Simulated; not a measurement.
# TeOs2: a trial structure relaxed, part 3 of 3

Where does TeOs2 go from the start given, CaC2 type (I4/mmm, No. 139)?

DFT PBE, scalar-relativistic, plane waves, PAW. The steps go on from the part before.

## 4. Full relaxation

The input, input.yaml:

```yaml
crystal:
  lattice:
    - [-1.8533075833, 1.8533075833, 3.8441859708]
    - [1.8533075833, -1.8533075833, 3.8441859708]
    - [1.8533075833, 1.8533075833, -3.8441859708]
  atoms:
    - { symbol: Te, position: [0.0, 0.0, 0.0] }
    - { symbol: Os, position: [0.6680090793, 0.6680090793, 0.0] }
    - { symbol: Os, position: [0.3319909207, 0.3319909207, 0.0] }
basis:
  ecutwfc: 420
kpoints:
  mp_grid: { grid: [18, 18, 18] }
hamiltonian:
  xc: pbe
scf:
  occupations: { method: gaussian, width: 0.1 }
output:
  forces: true
  stress: true
  eigenvalues: true
relax:
  adjacent_minimum: "off"
  f_tol: 0.01
  max_steps: 80
  cell: { stress_tol: 0.05 }
```

Launch:

```sh
dft run input.yaml --threads 1 --pin off --max-ram 2560MiB --backend cpu --events-out ev --progress --plain --runs-dir out
```

Standard output:

```text
Warning: RAYON_NUM_THREADS=1 ignored (pool sized by the plan → 1); use --threads N
Engine: dft, x86_64-unknown-linux-gnu
Pseudopotentials: kind: paw
Pseudopotential: Te, paw, valence charge 16, recommended cutoff 420 eV (normal), Te.paw
Pseudopotential: Os, paw, valence charge 16, recommended cutoff 420 eV (normal), Os.paw
Functional definition: PBE
  parameter kappa = 0.804
  parameter beta = 0.06672455060314922
  exchange = pbe_x(kappa = kappa, mu = beta*pi^2/3)
  correlation = pbe_c(beta = beta)
Crystal: 3 atoms, lattice volume = 52.815 Å³
Basis set: ecut = 420 eV, 1033 PW (Γ), exchange–correlation on 64×64×64 points (8 copies of the dense FFT grid, shifted against one another)
Bands: 29, of which v1, the nominal top of the filled ones, is band 24 counted from 1 (23 counted from 0)
Symmetry: 16 space group operations
Space group: I4/mmm (ITA 139), of the structure as read, at distance tolerance 3.8e-5 Å
k-points: 480 of 5832
Non-local potential: Te, projectors of the file, l = 0: 2, l = 1: 2, l = 2: 2, l = 3: 2
Non-local potential: Os, projectors of the file, l = 0: 3, l = 1: 2, l = 2: 2, l = 3: 1
PAW form: soft (Blöchl's): semilocal exchange-correlation on the pseudo side does not see the compensation charge
PAW one-centre angular grid: Te, 590 points (default); XC on 64 Gauss nodes
PAW one-centre angular grid: Os, 590 points (default); XC on 64 Gauss nodes
Initial density: superposition of atomic densities (neutral atoms: chi_scale 0, normalization atom), corrected by the library's trained network
Initial wavefunctions: pseudopotential atomic-orbital guess
Functional: x = pbe(κ = 0.804, μ = 0.2195149727645171), c = pbe(β = 0.06672455060314922)
SCF iter   1: F=—  HF=-29745.549522 eV  |F-HF|=—  |Δ(HF+E_count)|=         —  Δρ=1.70e-2  dr2=8.65e-2  ethr=1.77e-3  ⟨swp⟩=5.3  Hψ=55508  notcnv=0
preconditioner: auto → Kerker (q_TF=auto, 2.685 Å⁻¹)  [metal: Δε(μ)=0.007 eV  Ē_g=6.818 eV  σ=0.100 eV  W_gap=0.04  n_scr=14 (ndim 8)  ℏωp=24.0 eV  f_vac=0.000  D(μ)=1.48/eV (n_scr^D=10)]
SCF iter   2: F=—  HF=-29745.534049 eV  |F-HF|=—  |Δ(HF+E_count)|=   1.55e-2  Δρ=8.57e-3  dr2=2.34e-2  ethr=1.80e-4  ⟨swp⟩=1.0  Hψ=17760  notcnv=0
SCF iter   3: F=—  HF=-29745.529722 eV  |F-HF|=—  |Δ(HF+E_count)|=   4.33e-3  Δρ=9.20e-4  dr2=2.75e-4  ethr=4.88e-5  ⟨swp⟩=2.0  Hψ=17743  notcnv=0
SCF iter   4: F=—  HF=-29745.529760 eV  |F-HF|=—  |Δ(HF+E_count)|=   3.80e-5  Δρ=1.40e-4  dr2=1.11e-5  ethr=5.73e-7  ⟨swp⟩=2.4  Hψ=21747  notcnv=0
SCF iter   5: F=—  HF=-29745.529759 eV  |F-HF|=—  |Δ(HF+E_count)|=   2.99e-7  Δρ=4.86e-5  dr2=1.09e-6  ethr=2.31e-8  ⟨swp⟩=2.1  Hψ=20983  notcnv=0
SCF iter   6: F=-29745.529759 eV  HF=-29745.529759 eV  |F-HF|=9.19e-9  |Δ(HF+E_count)|=   4.83e-8  Δρ=1.39e-5  dr2=8.14e-8  ethr=2.08e-10  ⟨swp⟩=4.7  Hψ=56228  notcnv=0
SCF 1 converged in 6 iterations: F = -29745.529759 eV  dr2 = 8.14e-8
relax step   1: F+E_penalty+E_count = -29745.52975943 eV  Δ(F+E_penalty+E_count) = +0.000e0 eV  max|allowed force component| = 5.090e-2 eV/Å  Δτ_max = 0.0000 Å  P = +0.441 GPa  Ω = 52.815 Å³  (6 SCF iters, dr2 threshold 1.00e-7 eV, accepted)
Crystal: 3 atoms, lattice volume = 53.183 Å³
Initial density: handed on by an earlier stage of this run
Initial wavefunctions: those handed on with the density
iter 1 solved again at ethr=6.00e-7 eV; its pass at ethr=3.10e-3 eV (dr2=2.88e-4 eV) is discarded
SCF iter   1: F=—  HF=-29745.529248 eV  |F-HF|=—  |Δ(HF+E_count)|=         —  Δρ=6.24e-4  dr2=2.95e-4  ethr=6.00e-7  ⟨swp⟩=2.0  Hψ=64474  notcnv=0
preconditioner: auto → Kerker (q_TF=auto, 2.682 Å⁻¹)  [metal: Δε(μ)=0.006 eV  Ē_g=6.747 eV  σ=0.100 eV  W_gap=0.03  n_scr=14 (ndim 8)  ℏωp=23.9 eV  f_vac=0.000  D(μ)=1.73/eV (n_scr^D=14)]
SCF iter   2: F=—  HF=-29745.529200 eV  |F-HF|=—  |Δ(HF+E_count)|=   4.86e-5  Δρ=3.66e-4  dr2=1.23e-4  ethr=6.00e-7  ⟨swp⟩=1.0  Hψ=13920  notcnv=0
SCF iter   3: F=—  HF=-29745.529166 eV  |F-HF|=—  |Δ(HF+E_count)|=   3.36e-5  Δρ=5.56e-5  dr2=2.02e-6  ethr=2.56e-7  ⟨swp⟩=2.0  Hψ=19106  notcnv=0
iter 4 did not close the SCF: its close was put off for the readings that it lacked (scf_convergence_deferred on its scf_iter line)
SCF iter   4: F=-29745.529166 eV  HF=-29745.529166 eV  |F-HF|=4.49e-8  |Δ(HF+E_count)|=   4.22e-7  Δρ=1.31e-5  dr2=1.28e-7  ethr=4.22e-9  ⟨swp⟩=2.4  Hψ=21368  notcnv=0
iter 5 did not close the SCF: its close was put off for the readings that it lacked (scf_convergence_deferred on its scf_iter line)
SCF iter   5: F=-29745.529166 eV  HF=-29745.529166 eV  |F-HF|=7.31e-10  |Δ(HF+E_count)|=   1.23e-8  Δρ=3.04e-6  dr2=3.78e-9  ethr=2.67e-10  ⟨swp⟩=2.0  Hψ=18167  notcnv=0
SCF iter   6: F=-29745.529166 eV  HF=-29745.529166 eV  |F-HF|=0.00e0  |Δ(HF+E_count)|=  9.50e-10  Δρ=6.23e-7  dr2=1.72e-10  ethr=7.87e-12  ⟨swp⟩=1.5  Hψ=35490  notcnv=0
SCF 2 converged in 6 iterations: F = -29745.529166 eV  dr2 = 1.72e-10
relax step   2: F+E_penalty+E_count = -29745.52916578 eV  Δ(F+E_penalty+E_count) = +5.936e-4 eV  max|allowed force component| = 8.535e-3 eV/Å  Δτ_max = 0.0032 Å  P = -0.950 GPa  Ω = 53.183 Å³  energy of the carried Pulay correction = -1.397e-4 eV  (6 SCF iters, dr2 threshold 3.00e-7 eV, rejected (line search))
Crystal: 3 atoms, lattice volume = 52.935 Å³
iter 1 solved again at ethr=1.48e-7 eV; its pass at ethr=3.10e-3 eV (dr2=7.10e-5 eV) is discarded
SCF iter   1: F=—  HF=-29745.530005 eV  |F-HF|=—  |Δ(HF+E_count)|=         —  Δρ=2.97e-4  dr2=7.35e-5  ethr=1.48e-7  ⟨swp⟩=2.0  Hψ=64028  notcnv=0
preconditioner: auto → Kerker (q_TF=auto, 2.684 Å⁻¹)  [metal: Δε(μ)=0.005 eV  Ē_g=6.782 eV  σ=0.100 eV  W_gap=0.03  n_scr=14 (ndim 8)  ℏωp=23.9 eV  f_vac=0.000  D(μ)=1.74/eV (n_scr^D=14)]
SCF iter   2: F=—  HF=-29745.529994 eV  |F-HF|=—  |Δ(HF+E_count)|=   1.11e-5  Δρ=1.80e-4  dr2=3.18e-5  ethr=1.48e-7  ⟨swp⟩=1.0  Hψ=13920  notcnv=0
SCF iter   3: F=—  HF=-29745.529984 eV  |F-HF|=—  |Δ(HF+E_count)|=   9.36e-6  Δρ=2.81e-5  dr2=5.11e-7  ethr=6.63e-8  ⟨swp⟩=2.0  Hψ=18937  notcnv=0
SCF iter   4: F=—  HF=-29745.529986 eV  |F-HF|=—  |Δ(HF+E_count)|=   1.32e-6  Δρ=6.06e-6  dr2=2.13e-8  ethr=1.06e-9  ⟨swp⟩=2.1  Hψ=19011  notcnv=0
SCF iter   5: F=—  HF=-29745.529986 eV  |F-HF|=—  |Δ(HF+E_count)|=   1.21e-9  Δρ=1.70e-6  dr2=1.21e-9  ethr=4.45e-11  ⟨swp⟩=2.1  Hψ=20636  notcnv=0
SCF iter   6: F=—  HF=-29745.529986 eV  |F-HF|=—  |Δ(HF+E_count)|=  2.55e-11  Δρ=5.46e-7  dr2=1.49e-10  ethr=2.52e-12  ⟨swp⟩=2.0  Hψ=20660  notcnv=0
SCF iter   7: F=-29745.529986 eV  HF=-29745.529986 eV  |F-HF|=7.28e-12  |Δ(HF+E_count)|=  7.28e-12  Δρ=1.15e-7  dr2=7.49e-12  ethr=1.00e-12  ⟨swp⟩=6.0  Hψ=60115  notcnv=0
SCF 3 converged in 7 iterations: F = -29745.529986 eV  dr2 = 7.49e-12
relax step   3: F+E_penalty+E_count = -29745.52998563 eV  Δ(F+E_penalty+E_count) = -2.262e-4 eV  max|allowed force component| = 1.125e-2 eV/Å  Δτ_max = 0.0019 Å  P = -0.040 GPa  Ω = 52.935 Å³  energy of the carried Pulay correction = -4.574e-5 eV  (7 SCF iters, accepted)
Crystal: 3 atoms, lattice volume = 52.931 Å³
iter 1 solved again at ethr=1.40e-8 eV; its pass at ethr=3.10e-3 eV (dr2=6.71e-6 eV) is discarded
SCF iter   1: F=—  HF=-29745.529999 eV  |F-HF|=—  |Δ(HF+E_count)|=         —  Δρ=1.18e-4  dr2=6.59e-6  ethr=1.40e-8  ⟨swp⟩=2.0  Hψ=63056  notcnv=0
preconditioner: auto → Kerker (q_TF=auto, 2.684 Å⁻¹)  [metal: Δε(μ)=0.004 eV  Ē_g=6.783 eV  σ=0.100 eV  W_gap=0.02  n_scr=14 (ndim 8)  ℏωp=23.9 eV  f_vac=0.000  D(μ)=1.73/eV (n_scr^D=14)]
SCF iter   2: F=—  HF=-29745.529996 eV  |F-HF|=—  |Δ(HF+E_count)|=   2.63e-6  Δρ=6.63e-5  dr2=2.37e-6  ethr=1.37e-8  ⟨swp⟩=1.0  Hψ=13920  notcnv=0
SCF iter   3: F=—  HF=-29745.529995 eV  |F-HF|=—  |Δ(HF+E_count)|=   6.61e-7  Δρ=6.80e-6  dr2=3.85e-8  ethr=4.93e-9  ⟨swp⟩=2.0  Hψ=18791  notcnv=0
iter 4 did not close the SCF: its close was put off for the readings that it lacked (scf_convergence_deferred on its scf_iter line)
SCF iter   4: F=-29745.529995 eV  HF=-29745.529995 eV  |F-HF|=4.37e-10  |Δ(HF+E_count)|=   1.27e-8  Δρ=1.76e-6  dr2=1.32e-9  ethr=8.01e-11  ⟨swp⟩=2.0  Hψ=19053  notcnv=0
iter 5 did not close the SCF: its close was put off for the readings that it lacked (scf_convergence_deferred on its scf_iter line)
SCF iter   5: F=-29745.529995 eV  HF=-29745.529995 eV  |F-HF|=9.09e-11  |Δ(HF+E_count)|=  1.89e-10  Δρ=5.33e-7  dr2=1.47e-10  ethr=2.75e-12  ⟨swp⟩=2.3  Hψ=20956  notcnv=0
SCF iter   6: F=-29745.529995 eV  HF=-29745.529995 eV  |F-HF|=1.09e-11  |Δ(HF+E_count)|=  6.18e-11  Δρ=1.65e-7  dr2=1.52e-11  ethr=1.00e-12  ⟨swp⟩=2.0  Hψ=37145  notcnv=0
SCF 4 converged in 6 iterations: F = -29745.529995 eV  dr2 = 1.52e-11
relax step   4: F+E_penalty+E_count = -29745.52999544 eV  Δ(F+E_penalty+E_count) = -9.805e-6 eV  max|allowed force component| = 3.006e-4 eV/Å  Δτ_max = 0.0006 Å  P = +0.002 GPa  Ω = 52.931 Å³  energy of the carried Pulay correction = -4.426e-5 eV  (6 SCF iters, dr2 threshold 1.13e-8 eV, accepted)
Initial wavefunctions: pseudopotential atomic-orbital guess (no wavefunctions were taken with the density)
iter 1 solved again at ethr=1.03e-7 eV; its pass at ethr=3.10e-3 eV (dr2=4.93e-5 eV) is discarded
SCF iter   1: F=—  HF=-29745.530041 eV  |F-HF|=—  |Δ(HF+E_count)|=         —  Δρ=4.76e-6  dr2=2.36e-9  ethr=1.03e-7  ⟨swp⟩=3.0  Hψ=87681  notcnv=0
eigensolver tolerance schedule: the retry pair's looser diagonalisation over-reported the residual by 20905.96 of it (diagonalisation noise at 2.26 of the residual, at the tolerance the schedule requests for it); recorded, not acted on — ethr = c·dr2/N_el stays at c = 1.0e-1
SCF iter   2: F=—  HF=-29745.530039 eV  |F-HF|=—  |Δ(HF+E_count)|=   2.44e-6  Δρ=2.62e-6  dr2=5.63e-10  ethr=4.91e-12  ⟨swp⟩=3.0  Hψ=35676  notcnv=0
SCF iter   3: F=—  HF=-29745.530039 eV  |F-HF|=—  |Δ(HF+E_count)|=  1.60e-10  Δρ=6.87e-7  dr2=4.58e-11  ethr=1.17e-12  ⟨swp⟩=2.9  Hψ=22721  notcnv=0
iter 4 did not close the SCF: its close was put off for the readings that it lacked (scf_convergence_deferred on its scf_iter line)
SCF iter   4: F=-29745.530039 eV  HF=-29745.530039 eV  |F-HF|=1.46e-11  |Δ(HF+E_count)|=  1.46e-11  Δρ=6.40e-8  dr2=2.01e-12  ethr=1.00e-12  ⟨swp⟩=1.0  Hψ=13920  notcnv=0
iter 5 did not close the SCF: its close was put off for the readings that it lacked (scf_convergence_deferred on its scf_iter line)
SCF iter   5: F=-29745.530039 eV  HF=-29745.530039 eV  |F-HF|=1.46e-11  |Δ(HF+E_count)|=  7.28e-12  Δρ=1.77e-8  dr2=1.96e-13  ethr=1.00e-12  ⟨swp⟩=1.0  Hψ=13920  notcnv=0
iter 6 did not close the SCF: its close was put off for the readings that it lacked (scf_convergence_deferred on its scf_iter line)
SCF iter   6: F=-29745.530039 eV  HF=-29745.530039 eV  |F-HF|=3.64e-12  |Δ(HF+E_count)|=  7.28e-12  Δρ=3.72e-9  dr2=8.11e-15  ethr=1.00e-12  ⟨swp⟩=1.0  Hψ=13920  notcnv=0
iter 7 did not close the SCF: its close was put off for the readings that it lacked (scf_convergence_deferred on its scf_iter line)
SCF iter   7: F=-29745.530039 eV  HF=-29745.530039 eV  |F-HF|=1.46e-11  |Δ(HF+E_count)|=  1.46e-11  Δρ=1.30e-9  dr2=1.13e-15  ethr=1.00e-12  ⟨swp⟩=1.0  Hψ=13920  notcnv=0
SCF iter   8: F=-29745.530039 eV  HF=-29745.530039 eV  |F-HF|=3.64e-12  |Δ(HF+E_count)|=  3.64e-12  Δρ=4.97e-10  dr2=1.59e-16  ethr=1.00e-12  ⟨swp⟩=2.0  Hψ=34478  notcnv=0
SCF 5 converged in 8 iterations: F = -29745.530039 eV  dr2 = 1.59e-16
relax step   5: F+E_penalty+E_count = -29745.53003875 eV  Δ(F+E_penalty+E_count) = -4.331e-5 eV  max|allowed force component| = 2.938e-4 eV/Å  Δτ_max = 0.0000 Å  P = +0.001 GPa  Ω = 52.931 Å³  stress off target by 2.27e-2 GPa  SCF on the basis re-selected at this cell (its energy is not comparable with the rows above)  (8 SCF iters)
basis re-selected at this cell: Δ(F+E_penalty+E_count) = -4.331e-5 eV, ΔP = -0.001 GPa vs the last step (what re-selecting the basis moved, of the pressure what is left beyond the Pulay correction that the steps carried, after the strain that the cell walked since its last selection, with what the two solves' SCF thresholds leave and, on support functions, any second-order correction that the steps lacked; it is no measure of the basis error at this ecutwfc). This SCF's stress stands 2.27e-2 GPa from its target on what of the cell is left free (relax.cell.stress_tol is 5.00e-2 GPa) and its largest allowed force component is 2.94e-4 eV/Å (relax.f_tol is 1.00e-2 eV/Å): within both
SCF converged after 8 iterations
Free energy (F): -29745.530039 eV
Harris-Foulkes:  -29745.530039 eV  (|F-HF|=3.64e-12)
Internal energy: -29745.521392 eV  (E = F + TS)
E sigma→0 (E₀):  -29745.525715 eV
Entropy (-TS):   -0.008647 eV (-2.882 meV/atom)
Fermi energy:    20.236018 eV
--- Per-component energies (eV) ---
  E_band       = -395.971074
  E_kinetic    = 1311.973309
  E_local      = -2716.926796  (includes V_loc(G=0)·N_el)
  E_nonlocal   = -314.111550
  E_hartree    = 1398.612307
  E_xc         = -657.791054
  E_vxc        = -672.432275  (∫ρ·V_xc dr)
  E_paw        = -22687.819538  (= ΣΔE_a)
  E_vpaw       = -801.698052  (= ΣTr[D̂ρ^β])
  E_aug_tail   = -0.000322  (compensation charges beyond the density's cutoff)
  E_ewald      = -6079.457748
  E_smearing   = -0.008647  (= −TS)
  E_closure    = 0.000000  (closes the sum)
  Σ components = -29745.530039   (vs F -29745.530039, Δ=0.00e0)
--- Forces (eV/Å), atoms counted from 1 ---
  atom   1  Te    -0.00000000     0.00000000    -0.00000000
  atom   2  Os     0.00000000     0.00000000     0.00029375
  atom   3  Os     0.00000000     0.00000000    -0.00029375
  max |Σ_I F_I| component: 1.08e-19 eV/Å
--- Stress (GPa, compression-positive) ---
       -0.009188      -0.000000      -0.000000
       -0.000000      -0.009188      -0.000000
       -0.000000      -0.000000       0.022704
  P = ⅓ Tr σ = 0.0014 GPa (0.014 kbar)
--- Band table (eV; the first three rows and the last of 480) ---
  k-point 0: bands = ["-65.7515", "-65.6958", "-25.7377", "-25.2275", "-25.1209", "-25.1209", "-24.9800", "-24.9800", "-18.1076", "-18.0973", "-18.0378", "-18.0279", "-18.0279", "5.5755", "13.7537", "15.2405", "15.2405", "16.3705", "16.6749", "17.1034", "18.5607", "18.8060", "18.8060", "19.1763", "20.9848", "22.9834", "22.9834", "23.8637", "25.5947"]
  k-point 1: bands = ["-65.7511", "-65.6961", "-25.7373", "-25.2317", "-25.1221", "-25.1113", "-24.9866", "-24.9797", "-18.1071", "-18.0972", "-18.0378", "-18.0283", "-18.0280", "5.6331", "13.7944", "14.9748", "15.1170", "16.4027", "16.7735", "17.2488", "18.6621", "18.6795", "18.8256", "19.3344", "21.0464", "22.1463", "23.0052", "24.6608", "25.0454"]
  k-point 2: bands = ["-65.7500", "-65.6972", "-25.7359", "-25.2404", "-25.1256", "-25.0872", "-25.0057", "-24.9789", "-18.1057", "-18.0973", "-18.0379", "-18.0293", "-18.0281", "5.8000", "13.9106", "14.5056", "14.8089", "16.4967", "16.8663", "17.4971", "18.2803", "18.8844", "18.9643", "19.7623", "21.1344", "21.1895", "23.0504", "24.2493", "25.6530"]
  k-point 479: bands = ["-65.7273", "-65.7200", "-25.6834", "-25.2836", "-25.1689", "-25.1689", "-24.9299", "-24.9299", "-18.1078", "-18.0970", "-18.0490", "-18.0312", "-18.0312", "6.6557", "11.7393", "15.4414", "15.5464", "16.7294", "16.7294", "17.5006", "18.0874", "18.0874", "19.2175", "19.7139", "19.7139", "20.0460", "20.2654", "23.2264", "27.6879"]
--- Relaxed structure (4 steps of the walk, 3 accepted, 1 SCFs on fresh bases) ---
  F+E_penalty+E_count = -29745.53003875 eV   max|allowed force component| = 2.938e-4 eV/Å   (the final SCF, on the basis selected at the relaxed cell)
  cell:  # Å, volume = 52.9315 Å³
    - [-1.85478368811405, 1.85478368811405, 3.846515092102066]
    - [1.85478368811405, -1.85478368811405, 3.846515092102066]
    - [1.85478368811405, 1.85478368811405, -3.846515092102066]
  atoms:
    - { symbol: Te, position: [1.8943481514301852e-36, 1.0148293668375992e-36, 2.9091775182677844e-36] }
    - { symbol: Os, position: [0.6676755199868931, 0.6676755199868931, -9.558451715894901e-37] }
    - { symbol: Os, position: [0.33232448001310677, 0.33232448001310677, -1.9663193375366197e-36] }
```

Run time: 87 s. Hardware: 1 thread of Intel Xeon 6975P-C (Granite Rapids), shared host; peak memory 0.85 GiB.

Step by step:

| step | energy from step 1 (eV/cell) | largest force component (eV/Å) | pressure (GPa) | volume (Å³) |
| --- | --- | --- | --- | --- |
| 1 | 0.0000 | 0.0509 | 0.44 | 52.82 |
| 2 | 0.0006 | 0.0085 | -0.95 | 53.18 |
| 3 | -0.0002 | 0.0112 | -0.04 | 52.94 |
| 4 | -0.0002 | 0.0003 | 0.00 | 52.93 |
| 5 | -0.0003 | 0.0003 | 0.00 | 52.93 |

Step 1 is the start. Step 5 repeats the geometry before it on a plane-wave basis chosen anew for that cell, so its energy need not be comparable with the rows above. Step 2 was tried and not accepted.

Lengths and angles in the start's conventional setting:

|  | before | after | change |
| --- | --- | --- | --- |
| a (Å) | 3.707 | 3.710 | +0.1 % |
| b (Å) | 3.707 | 3.710 | +0.1 % |
| c (Å) | 7.688 | 7.693 | +0.1 % |
| volume (Å³/atom) | 17.61 | 17.64 | +0.2 % |
| shortest distance (Å) | 2.552 | 2.557 | +0.2 % |
| space group (0.01 Å) | I4/mmm | I4/mmm | same |

The run keeps the 16 symmetry operations of the start, so it could not have lowered the symmetry.

## 5. Results

What follows sums up all 3 parts. Changes of volume or cell count from the first structure of part 1.

Formation energies count from the elements, computed with the same settings in runs not shown here.

```
                          quantity                                                                      value
               cell (conventional)  a = 3.710 Å, b = 3.710 Å, c = 7.693 Å, α = 90.00°, β = 90.00°, γ = 90.00°
                       space group                                                           I4/mmm (No. 139)
                            volume                                                              17.64 Å³/atom
                   gap on the mesh                                                               none (metal)
formation energy from the elements                                                             +1.176 eV/atom
```

In words: The space group stayed I4/mmm, and from the first guess the volume went from 20.90 to 17.64 Å³/atom. The formation energy of +1.18 eV/atom is positive, so the elements lie lower than this structure; another structure of the compound can lie lower. Spin-orbit coupling is left out for Os, Te. Where forces pass 15 eV/Å atoms stand far too close, the PAW spheres overlap strongly and those numbers are rough.
